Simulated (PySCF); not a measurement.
# One shape, several levels: AsF3 (SMILES F[As](F)F)

Wanted: a comparison of 4 runs (PBE/cc-pVDZ, TPSS/cc-pVDZ, r2SCAN/cc-pVDZ, CCSD(T)/cc-pVDZ) of AsF3. Input form: a Python script.

The results are computed with PySCF 2.14.0.

2 further runs of the same task are left out: 2 set aside as unsound or not needed. Runs told in other sessions of the task aren't counted.

## (1) The molecule

AsF3: 4 atoms, total charge 0, spin state singlet. As SMILES, `F[As](F)F`. One bond was lengthened or shortened from a relaxed shape.

Bond lengths: F1–As2 1.978 Å, As2–F3 1.720 Å, As2–F4 1.720 Å. Angles: F1–As2–F3 92.9°, F1–As2–F4 92.8°, F3–As2–F4 92.8°.

## (2) The energy at PBE/cc-pVDZ (run 1)

Input file input.py:

```python
from pyscf import gto, dft

mol = gto.M(
    atom='F -0.411878 0.534108 1.557296; As -0.493240 -0.488210 -0.134190; F 1.191490 -0.833320 -0.106760; F -0.275770 0.920760 -1.095730',
    basis='cc-pvdz',
    spin=0,
    verbose=4,
    max_memory=1860,
)

myscf = dft.RKS(mol)
myscf.xc = 'pbe'
myscf.conv_tol = 1e-10
myscf.grids.level = 5
myscf.kernel()
if not myscf.converged:
    myscf = myscf.newton().run(myscf.mo_coeff, myscf.mo_occ)

energy = myscf.e_tot
print('E = %.10f Eh' % energy)
```

The run is started by

```console
$ OMP_NUM_THREADS=1 python input.py
```

Output:

```text
PySCF version 2.14.0

[... 79 lines left out ...]
converged SCF energy = -2534.82299439573
E = -2534.8229943957 Eh
```

Run time: 12 s. Hardware: 1 thread of Arm Neoverse V2, shared host; peak memory 0.36 GiB.

## (3) A single-point energy at TPSS/cc-pVDZ (run 2)

Input file calc.py:

```python
from pyscf import gto, dft

mol = gto.Mole()
mol.atom = '''
F       -0.411878       0.534108       1.557296
As      -0.493240      -0.488210      -0.134190
F        1.191490      -0.833320      -0.106760
F       -0.275770       0.920760      -1.095730
'''
mol.verbose = 4
mol.spin = 0
mol.basis = 'cc-pvdz'
mol.max_memory = 1860
mol.build()

ks = dft.RKS(mol)
ks.xc = 'tpss'
ks.conv_tol = 1e-10
ks.grids.level = 5
ks.kernel()
if not ks.converged:
    ks = ks.newton().run(ks.mo_coeff, ks.mo_occ)

e_final = ks.e_tot
print('E(%s) = %.9f' % ('TPSS', e_final))
```

The run is started by

```console
$ OMP_NUM_THREADS=1 python calc.py
```

Output:

```text
PySCF version 2.14.0

[... 77 lines left out ...]
converged SCF energy = -2535.41198087203
E(TPSS) = -2535.411980872
```

It took 22 s on 1 thread of Arm Neoverse V2, shared host; peak memory 0.37 GiB.

## (4) The energy at r2SCAN/cc-pVDZ (run 3)

Input file calc.py:

```python
from pyscf import gto, dft

mol = gto.Mole()
mol.atom = [
    ('F', (-0.411878, 0.534108, 1.557296)),
    ('As', (-0.493240, -0.488210, -0.134190)),
    ('F', (1.191490, -0.833320, -0.106760)),
    ('F', (-0.275770, 0.920760, -1.095730)),
]
mol.max_memory = 1860
mol.spin = 0
mol.basis = 'cc-pvdz'
mol.verbose = 3
mol.build()

calc0 = dft.RKS(mol)
calc0.xc = 'r2scan'
calc0.grids.level = 5
calc0.conv_tol = 1e-10
calc0.kernel()
if not calc0.converged:
    calc0 = calc0.newton().run(calc0.mo_coeff, calc0.mo_occ)

energy = calc0.e_tot
print('E = %.10f Eh' % energy)
```

The run is started by

```console
$ OMP_NUM_THREADS=1 python calc.py
```

Output:

```text
converged SCF energy = -2535.30113245339
E = -2535.3011324534 Eh
```

Wall time 21 s (1 thread of Arm Neoverse V2, shared host); peak memory 0.37 GiB.

## (5) A single-point energy at CCSD(T)/cc-pVDZ (run 4)

Input file input.xyz:

```xyz
4

F     -0.411878     0.534108     1.557296
As    -0.493240    -0.488210    -0.134190
F      1.191490    -0.833320    -0.106760
F     -0.275770     0.920760    -1.095730
```

Input file run.py:

```python
from pyscf import gto, cc

mol = gto.M(
    atom='input.xyz',
    verbose=3,
    basis='cc-pvdz',
    max_memory=1860,
)

calc0 = mol.RHF()
calc0.conv_tol = 1e-10
calc0.kernel()
if not calc0.converged:
    calc0 = calc0.newton().run(calc0.mo_coeff, calc0.mo_occ)

mycc = cc.CCSD(calc0, frozen=12)
mycc.kernel()
e_t = mycc.ccsd_t()
e_tot = mycc.e_tot + e_t
print('E = %.10f Eh' % e_tot)
```

The run is started by

```console
$ OMP_NUM_THREADS=1 python run.py
```

Output:

```text
converged SCF energy = -2532.52494580167
E(CCSD) = -2533.2245094524  E_corr = -0.6995636507268341
CCSD(T) correction = -0.0154736129474942
E = -2533.2399830653 Eh
```

It took 15 s on 1 thread of Arm Neoverse V2, shared host; peak memory 0.25 GiB.

## (6) Overview of the runs

```tsv
run	level	integration grid	frozen core orbitals	energy (Eh)	dipole moment (D) of the reference	HOMO energy (eV)	LUMO energy (eV)	wall time
1	PBE/cc-pVDZ	5	–	-2534.822994	3.20	-7.95	-2.70	12 s
2	TPSS/cc-pVDZ	5	–	-2535.411981	3.26	-8.14	-2.68	22 s
3	r2SCAN/cc-pVDZ	5	–	-2535.301132	3.42	-8.56	-2.72	21 s
4	CCSD(T)/cc-pVDZ	–	12	-2533.239983	4.42	-13.71	1.41	15 s
```

## (7) Results

| quantity | value |
| --- | --- |
| run 4: total energy | -2533.23998 Eh |
| run 4: dipole moment (Hartree–Fock density) | 4.42 D |
| run 4: HOMO energy (Hartree–Fock orbitals) | -13.71 eV |
| run 4: LUMO energy (Hartree–Fock orbitals) | 1.41 eV |
| run 4: HOMO–LUMO gap (Hartree–Fock orbitals) | 15.12 eV |
| run 4: correlation energy (12 core orbitals frozen) | -715.0 mEh |
| run 4: (T) correction | -15.47 mEh |
| run 4: T1 diagnostic | 0.015 |

Over runs 1, 2, 3 the dipole moment (its size) runs from 3.20 D (PBE/cc-pVDZ) to 3.42 D (r2SCAN/cc-pVDZ). Over runs 1, 2, 3 the HOMO–LUMO gap runs from 5.26 eV (PBE/cc-pVDZ) to 5.84 eV (r2SCAN/cc-pVDZ). Totals of different functionals can't be ranked against each other. All runs together took 70 s, the longest 22 s.
